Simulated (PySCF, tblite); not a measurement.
**C2H10B3N3Si: geometry, infrared bands and NMR shifts**

Aim: predict the infrared bands and NMR shifts of C2H10B3N3Si (`C=CB1NBN([SiH3])BN1`).

The runs use tblite 0.8.0 and PySCF 2.14.0, with density-fitted response routines of our own; the level of theory stands in each step. All values are computed, except where a source is named. Atoms count from 0, in the outputs and in this text.

### 1 Starting geometry

19 atoms, charge 0, multiplicity 1; geometry from: force field or distance geometry start.

Bonds of the start (Å): C0–C1 1.33, C1–B2 1.58, B2–N3 1.48, N3–B4 1.53, B4–N5 1.53, N5–Si6 1.80, N5–B7 1.54, B7–N8 1.54, N8–B2 1.54, C0–H9 1.11, C0–H10 1.07, C1–H11 1.09, N3–H12 1.06, B4–H13 1.20, Si6–H14 1.47, Si6–H15 1.48, Si6–H16 1.46, B7–H17 1.19, N8–H18 1.05.

### 2 Optimising the geometry with GFN2-xTB

The job: settings as JSON, then the geometry in Å.

```
{"job": {"kind": "relax", "xc": "GFN2-xTB", "basis": "xTB"}, "charge": 0, "multiplicity": 1}
C     -3.450500     0.043600    -0.227500
C     -2.367600     0.615300    -0.747600
B     -0.943200     0.059300    -0.335900
N     -0.449400    -1.312800    -0.615100
B      1.080800    -1.411700    -0.649700
N      1.892100    -0.580300     0.339500
Si     2.846200     0.663800    -0.541100
B      0.869600     0.129100     1.247000
N     -0.066200     1.051300     0.444000
H     -4.427000     0.472600    -0.538400
H     -3.445400    -0.778400     0.453500
H     -2.454800     1.455900    -1.436000
H     -0.766200    -2.038300     0.092700
H      1.599100    -2.449600    -0.956800
H      2.297700     0.914300    -1.878000
H      2.756200     1.938100     0.205500
H      4.246400     0.243700    -0.533800
H      0.282000    -0.606500     1.977500
H      0.490500     1.599800    -0.261900
```

Run with:

```sh
> OMP_NUM_THREADS=1 python probes_run.py task.json out
```

The driver reads the jobs from task.json and runs them one after another.

The log of the run:

```text
step      E/eV     max force
  0    -642.05284    3.324
  1    -642.63269    2.406
  2    -643.21189    2.064
  3    -643.36789    1.266
  4    -643.58552    1.584
  5    -643.75703    2.010
  6    -643.90368    1.731
  7    -644.02826    0.999
  8    -644.12168    0.890
  9    -644.16559    0.793
 10    -644.20882    0.557
 11    -644.25807    0.720
 12    -644.31597    0.916
 13    -644.37823    0.888
 14    -644.43488    0.637
 15    -644.49098    0.586
 16    -644.53992    0.633
 17    -644.60354    1.257
 18    -644.64993    1.411
 19    -644.74260    0.926
 20    -644.84948    0.775
 21    -644.95469    1.326
 22    -645.05891    1.120
 23    -645.15054    1.222
 24    -645.31094    1.075
 25    -645.39927    1.257
 26    -645.56545    0.993
 27    -645.67034    0.915
 28    -645.79836    1.008
 29    -645.87501    0.805
 30    -645.91610    1.140
 31    -645.96268    0.616
 32    -645.99998    0.441
 33    -646.03929    0.362
 34    -646.08275    0.476
 35    -646.12176    0.420
 36    -646.14880    0.332
 37    -646.16464    0.309
 38    -646.17737    0.280
 39    -646.18883    0.364
 40    -646.19951    0.289
 41    -646.21161    0.258
 42    -646.22456    0.338
 43    -646.23814    0.336
 44    -646.25086    0.281
 45    -646.26017    0.249
 46    -646.26794    0.219
 47    -646.27872    0.246
 48    -646.28951    0.243
 49    -646.29861    0.212
 50    -646.30687    0.198
 51    -646.31612    0.235
 52    -646.32566    0.203
 53    -646.33460    0.194
 54    -646.34172    0.222
 55    -646.34844    0.256
 56    -646.35598    0.241
 57    -646.36344    0.168
 58    -646.36953    0.162
 59    -646.37483    0.166
 60    -646.38008    0.165
 61    -646.38511    0.167
 62    -646.38921    0.150
 63    -646.39278    0.163
 64    -646.39733    0.178
 65    -646.40437    0.243
 66    -646.41289    0.245
 67    -646.41988    0.157
 68    -646.42422    0.155
 69    -646.42764    0.146
 70    -646.43195    0.206
 71    -646.43870    0.200
 72    -646.44395    0.134
 73    -646.44779    0.138
 74    -646.45093    0.136
 75    -646.45495    0.145
 76    -646.46050    0.165
 77    -646.46709    0.172
 78    -646.47377    0.189
 79    -646.48132    0.204
 80    -646.48998    0.240
 81    -646.50065    0.279
 82    -646.50959    0.254
 83    -646.51614    0.221
 84    -646.52330    0.202
 85    -646.52816    0.232
 86    -646.53547    0.145
 87    -646.54025    0.240
 88    -646.54511    0.158
 89    -646.54955    0.163
 90    -646.55449    0.131
 91    -646.55698    0.138
 92    -646.55843    0.083
 93    -646.55967    0.070
 94    -646.56129    0.100
 95    -646.56285    0.090
 96    -646.56462    0.103
 97    -646.56633    0.112
 98    -646.56808    0.133
 99    -646.56964    0.113
100    -646.57094    0.118
101    -646.57184    0.074
102    -646.57251    0.056
103    -646.57306    0.055
104    -646.57371    0.073
105    -646.57433    0.066
106    -646.57481    0.048
107    -646.57507    0.034
108    -646.57524    0.030
109    -646.57542    0.041
110    -646.57567    0.040
111    -646.57598    0.056
112    -646.57636    0.067
113    -646.57681    0.063
114    -646.57736    0.054
115    -646.57802    0.067
116    -646.57877    0.073
117    -646.57964    0.072
118    -646.58072    0.084
119    -646.58212    0.100
120    -646.58388    0.112
121    -646.58574    0.108
122    -646.58728    0.085
123    -646.58831    0.066
124    -646.58906    0.076
125    -646.58988    0.101
126    -646.59092    0.075
127    -646.59311    0.077
128    -646.59412    0.092
129    -646.59531    0.076
130    -646.59607    0.066
131    -646.59673    0.064
132    -646.59754    0.068
133    -646.59843    0.072
134    -646.59961    0.073
135    -646.60084    0.098
136    -646.60245    0.114
137    -646.60406    0.092
138    -646.60572    0.195
139    -646.60712    0.107
140    -646.60924    0.111
141    -646.61102    0.092
142    -646.61234    0.084
143    -646.61358    0.125
144    -646.61445    0.146
145    -646.61535    0.104
146    -646.61610    0.075
147    -646.61651    0.066
148    -646.61681    0.066
149    -646.61708    0.046
150    -646.61777    0.072
151    -646.61835    0.075
152    -646.61920    0.076
153    -646.61993    0.050
154    -646.62046    0.066
155    -646.62091    0.062
156    -646.62128    0.047
157    -646.62177    0.062
158    -646.62217    0.102
159    -646.62264    0.072
160    -646.62301    0.073
161    -646.62326    0.031
162    -646.62347    0.029
163    -646.62368    0.036
164    -646.62384    0.036
165    -646.62398    0.023
166    -646.62410    0.021
167    -646.62425    0.024
168    -646.62435    0.028
169    -646.62445    0.028
170    -646.62453    0.024
171    -646.62459    0.020
172    -646.62464    0.017
173    -646.62469    0.019
174    -646.62474    0.019
175    -646.62477    0.021
176    -646.62480    0.012
177    -646.62483    0.011
178    -646.62486    0.011
179    -646.62489    0.012
180    -646.62491    0.016
181    -646.62494    0.016
182    -646.62497    0.019
183    -646.62501    0.021
184    -646.62505    0.021
185    -646.62508    0.016
186    -646.62510    0.015
187    -646.62511    0.014
188    -646.62513    0.010
```

Along the way: (not every step is listed)

```tsv
step	energy from step 0 (eV)	largest force (eV/Å)
0	0.0000	3.3239
1	-0.5799	2.4065
2	-1.1591	2.0635
3	-1.3151	1.2662
4	-1.5327	1.5843
5	-1.7042	2.0102
6	-1.8508	1.7309
7	-1.9754	0.9993
8	-2.0688	0.8905
25	-3.3464	1.2566
42	-4.1717	0.3379
59	-4.3220	0.1665
76	-4.4077	0.1650
93	-4.5068	0.0702
110	-4.5228	0.0399
127	-4.5403	0.0768
144	-4.5616	0.1457
161	-4.5704	0.0313
178	-4.5720	0.0112
183	-4.5722	0.0206
184	-4.5722	0.0215
185	-4.5722	0.0156
186	-4.5723	0.0146
187	-4.5723	0.0139
188	-4.5723	0.0100
```

Close pairs (by a distance rule), those that changed most:

```tsv
bond	before (Å)	after (Å)	change (Å)
B7–N8	1.540	1.413	-0.127
N3–B4	1.534	1.412	-0.122
B2–N8	1.537	1.421	-0.116
N5–B7	1.540	1.431	-0.109
B4–N5	1.526	1.433	-0.093
B2–N3	1.485	1.420	-0.065
N3–H12	1.062	1.008	-0.054
N5–Si6	1.798	1.750	-0.048
```

The final coordinates are the input of the step that follows.

### 3 Harmonic vibrations with GFN2-xTB

The job: settings as JSON, then the geometry in Å.

```
{"job": {"kind": "ir", "xc": "GFN2-xTB", "basis": "xTB"}, "charge": 0, "multiplicity": 1}
C     -3.642076    -0.611383    -0.457252
C     -2.779616     0.335351    -0.107413
B     -1.216300     0.220075    -0.144497
N     -0.527314    -0.896024    -0.687776
B      0.880453    -1.003309    -0.708896
N      1.675979     0.055091    -0.161913
Si     3.421816    -0.053801    -0.211740
B      1.016043     1.199779     0.387950
N     -0.396086     1.254040     0.382456
H     -4.712615    -0.480165    -0.402532
H     -3.315512    -1.575560    -0.816033
H     -3.196506     1.273909     0.247891
H     -1.070314    -1.652167    -1.075471
H      1.389866    -1.956060    -1.172092
H      3.889815     0.313366    -1.556649
H      3.971960     0.861503     0.788932
H      3.809483    -1.429957     0.112266
H      1.636156     2.088882     0.841212
H     -0.845038     2.065682     0.779586
```

The log of the run:

```text
mode    cm-1     km/mol
  1     -28.9      0.83
  2      28.2      0.02
  3      69.4      0.08
  4     143.5      0.18
  5     179.3      0.97
  6     241.1      0.28
  7     253.9      0.96
  8     310.2      4.54
  9     334.3      0.71
 10     425.8      3.56
 11     442.2      3.73
 12     516.2      4.79
 13     580.5     15.91
 14     584.3     39.19
 15     593.4     75.63
 16     638.3     38.77
 17     702.9      0.79
 18     707.1      5.45
 19     716.2      1.85
 20     766.7    176.14
 21     775.6     89.06
 22     798.1      4.69
 23     801.3    468.38
 24     803.4    523.72
 25     883.7     54.55
 26     920.9     19.55
 27     993.6     12.36
 28    1016.9     71.43
 29    1026.2      4.73
 30    1042.0     12.73
 31    1087.7     68.13
 32    1122.7      0.52
 33    1131.8      6.47
 34    1216.1      2.61
 35    1253.2      1.20
 36    1305.3     30.66
 37    1322.6    152.06
 38    1370.8    476.10
 39    1415.5    797.05
 40    1430.2    257.20
 41    1669.8     20.11
 42    2190.4    347.46
 43    2230.1    318.50
 44    2253.3    238.94
 45    2575.3    301.76
 46    2582.6    155.00
 47    3005.8     65.25
 48    3071.0     51.31
 49    3085.9     73.63
 50    3453.8      3.19
 51    3460.0      1.65
```

The strongest bands and the atoms that carry them (share of the mass-weighted mode):

```tsv
cm⁻¹	km/mol	atoms
801	468.4	H17 13 %, H15 12 %, H16 11 %, H13 11 %
803	523.7	H15 23 %, H16 22 %, H14 12 %
1371	476.1	B2 37 %, N5 13 %, N8 12 %, B4 10 %
1416	797.0	N3 18 %, N8 16 %, B7 11 %, H10 11 %
1430	257.2	H9 36 %, H10 29 %
2190	347.5	H14 96 %
2230	318.5	H16 92 %
2575	301.8	H13 79 %, H17 13 %
```

### 4 Shielding tensors: PBE0/pcSseg-1

Same as in step 3 but for these lines:

```diff
@@ -1,2 +1,2 @@
-{"job": {"kind": "ir", "xc": "GFN2-xTB", "basis": "xTB"}, "charge": 0, "multiplicity": 1}
+{"job": {"kind": "nmr", "xc": "PBE0", "basis": "pcSseg-1"}, "charge": 0, "multiplicity": 1}
 C     -3.642076    -0.611383    -0.457252
```

Method: GIAO PBE0/pcSseg-1 NMR shielding, non-relativistic, gas phase.

The log of the run:

```text
coarse grid: 16440 points
cycle   1  E = -610.0840164705  dE =  1.157e+00  |g| = 5.987e-01  |ddm| = 3.891e+00
cycle   2  E = -610.0330544769  dE =  5.096e-02  |g| = 7.800e-01  |ddm| = 1.055e+00
cycle   3  E = -610.1681616532  dE = -1.351e-01  |g| = 8.800e-02  |ddm| = 6.489e-01
cycle   4  E = -610.1696851657  dE = -1.524e-03  |g| = 3.702e-02  |ddm| = 8.310e-02
cycle   5  E = -610.1699941450  dE = -3.090e-04  |g| = 1.227e-02  |ddm| = 3.205e-02
cycle   6  E = -610.1700295105  dE = -3.537e-05  |g| = 3.044e-03  |ddm| = 1.014e-02
cycle   7  E = -610.1700317107  dE = -2.200e-06  |g| = 7.284e-04  |ddm| = 2.814e-03
final grid: 154664 points
cycle   8  E = -610.2106314957  dE = -4.071e-05  |g| = 9.502e-03  |ddm| = 2.669e-02
cycle   9  E = -610.2106199044  dE =  1.159e-05  |g| = 1.220e-02  |ddm| = 1.557e-02
cycle  10  E = -610.2106518089  dE = -3.190e-05  |g| = 1.098e-03  |ddm| = 8.446e-03
cycle  11  E = -610.2106520842  dE = -2.752e-07  |g| = 2.703e-04  |ddm| = 9.110e-04
cycle  12  E = -610.2106520999  dE = -1.575e-08  |g| = 1.116e-04  |ddm| = 2.713e-04
cycle  13  E = -610.2106521029  dE = -3.006e-09  |g| = 3.067e-05  |ddm| = 1.014e-04
cycle  14  E = -610.2106521032  dE = -2.217e-10  |g| = 7.101e-06  |ddm| = 2.744e-05
converged SCF energy = -610.2106521032

GIAO shielding tensors (ppm)
atom      isotropic    diamagn.    paramagn.     s11        s22        s33       span
  0 C       47.622     254.132    -206.510    -79.628     53.653    168.840    248.468
  1 C       42.612     260.254    -217.642    -77.347     37.011    168.173    245.520
  2 B       75.145     196.491    -121.345     52.330     58.875    114.232     61.902
  3 N      132.584     327.701    -195.117     -5.251    156.311    246.692    251.943
  4 B       71.030     198.092    -127.062     42.938     58.996    111.156     68.218
  5 N      138.799     330.982    -192.183    -12.584    153.825    275.156    287.740
  6 Si     388.806     878.721    -489.915    336.642    373.672    456.103    119.460
  7 B       70.962     197.735    -126.773     43.187     60.005    109.693     66.506
  8 N      121.340     326.583    -205.243    -10.458    152.248    222.230    232.689
  9 H       25.333      27.161      -1.828     22.718     24.449     28.832      6.114
 10 H       25.395      32.936      -7.541     22.268     24.202     29.716      7.448
 11 H       25.306      30.926      -5.620     22.655     24.261     29.001      6.346
 12 H       25.563      34.605      -9.042     20.099     26.601     29.989      9.890
 13 H       26.732      31.974      -5.242     23.249     27.969     28.980      5.731
 14 H       26.683      27.767      -1.084     23.234     24.718     32.097      8.863
 15 H       26.730      28.121      -1.391     23.321     25.846     31.022      7.702
 16 H       26.685      28.192      -1.506     23.202     25.526     31.327      8.125
 17 H       26.813      31.821      -5.007     23.485     28.086     28.869      5.384
 18 H       25.971      33.100      -7.129     21.244     26.612     30.057      8.813
```

Wall time 51 s (1 thread of Arm Neoverse V1, shared host); peak memory 0.93 GiB.

Shifts follow as δ = σ(reference) − σ, with reference shieldings (ppm) from runs at the same level and on the same kind of geometry: ¹H TMS 31.72, ¹³C TMS 186.9, ²⁹Si TMS 349.2, ¹⁵N NH3 267.7, ¹¹B BF3·OEt2 100.1. The references are single molecules in the gas phase, so shifts against H2O, NH3, PH3, H3PO4 or CFCl3 are not on the usual liquid scales and can be off by tens of ppm. Atoms listed in one row are averaged.

```tsv
atoms	environment	σ (ppm)	δ (ppm)	δ scaled to CDCl3
C1	alkene CH	42.6	144.3	138.9
C0	terminal =CH2 carbon	47.6	139.3	134.0
H11	hydrogen on an alkene CH	25.31	6.41	6.15
H9	hydrogen on a terminal =CH2 carbon	25.33	6.38	6.12
H10	hydrogen on a terminal =CH2 carbon	25.40	6.32	6.07
H12, H18	hydrogen on a nitrogen bonded to 2 B, in a 6-membered ring	25.77	5.95	–
H14, H15, H16	hydrogen on a silicon bonded to N	26.70	5.02	–
H13, H17	hydrogen on a boron bonded to 2 N, in a 6-membered ring	26.77	4.94	–
B4, B7	boron bonded to 2 N, H, in a 6-membered ring	71.0	29.1	–
B2	boron bonded to C, 2 N, in a 6-membered ring	75.1	24.9	–
N3, N8	nitrogen bonded to 2 B, H, in a 6-membered ring	127.0	140.8	–
N5	nitrogen bonded to 2 B, Si, in a 6-membered ring	138.8	128.9	–
Si6	silicon bonded to N, 3 H	388.8	-39.6	–
```

The scaled column applies a straight-line fit of computed shieldings to shifts measured in CDCl3 (root-mean-square error 0.16 ppm for H, 1.9 ppm for C).

The run also stored atomic charges by several schemes (e):

```tsv
atoms	Mulliken	IAO	Hirshfeld	ESP fit
C0	-0.17	-0.27	-0.08	-0.31
C1	-0.41	-0.27	-0.12	-0.39
B2	0.56	0.30	0.19	0.65
N3, N8	-0.53	-0.44	-0.22	-0.71
B4, B7	0.35	0.18	0.16	0.40
N5	-0.79	-0.58	-0.25	-0.36
Si6	0.64	0.77	0.37	0.44
```

Mayer bond orders: C0–C1 1.99, C1–B2 0.92, B2–N3 1.15, N3–B4 1.20, B4–N5 1.09, N5–Si6 0.88, N5–B7 1.09, B7–N8 1.19, N8–B2 1.13.

Ring of atoms B2, N3, B4, N5, B7, N8: NICS(0) -2.2, NICS(1) -3.1, NICS(1)zz -4.5 ppm (means of both faces).

### 5 Outcome

```
                                                                    quantity                                   value
                                   strongest single infrared mode (GFN2-xTB)                   1416 cm⁻¹, 797 km/mol
                                                zero-point energy (GFN2-xTB)                           85.1 kcal/mol
                                      ¹³C shifts against TMS (PBE0/pcSseg-1)                        144.3, 139.3 ppm
      ¹H shifts against TMS (PBE0/pcSseg-1, means over atoms taken as alike)  6.41, 6.38, 6.32, 5.95, 5.02, 4.94 ppm
¹¹B shifts against BF3·OEt2 (PBE0/pcSseg-1, means over atoms taken as alike)                          29.1, 24.9 ppm
     ¹⁵N shifts against NH3 (PBE0/pcSseg-1, means over atoms taken as alike)                        140.8, 128.9 ppm
                                     ²⁹Si shifts against TMS (PBE0/pcSseg-1)                               -39.6 ppm
```

In words: The optimisation took 188 steps and gained 4.572 eV; among the close pairs (by a distance rule), B7–N8 changed most, from 1.540 to 1.413 Å. The lowest mode is imaginary (29i cm⁻¹), so the xTB geometry is not a minimum. The strongest single mode, at 1416 cm⁻¹, is spread over many atoms; the largest shares are those of N3, N8. GFN2-xTB is a fitted tight-binding method: band positions and strengths are rough. Its intensities can rank the bands wrongly. C1 (alkene CH) lies farthest downfield among carbon, at 144.3 ppm; as expected for a trigonal carbon in a double bond. H11 (hydrogen on an alkene CH) lies farthest downfield among hydrogen, at 6.41 ppm; attached to an sp2 carbon and in the plane of the double bond. At PBE0/pcSseg-1: The largest span, 288 ppm, is at N5, where the paramagnetic term is -192 ppm.
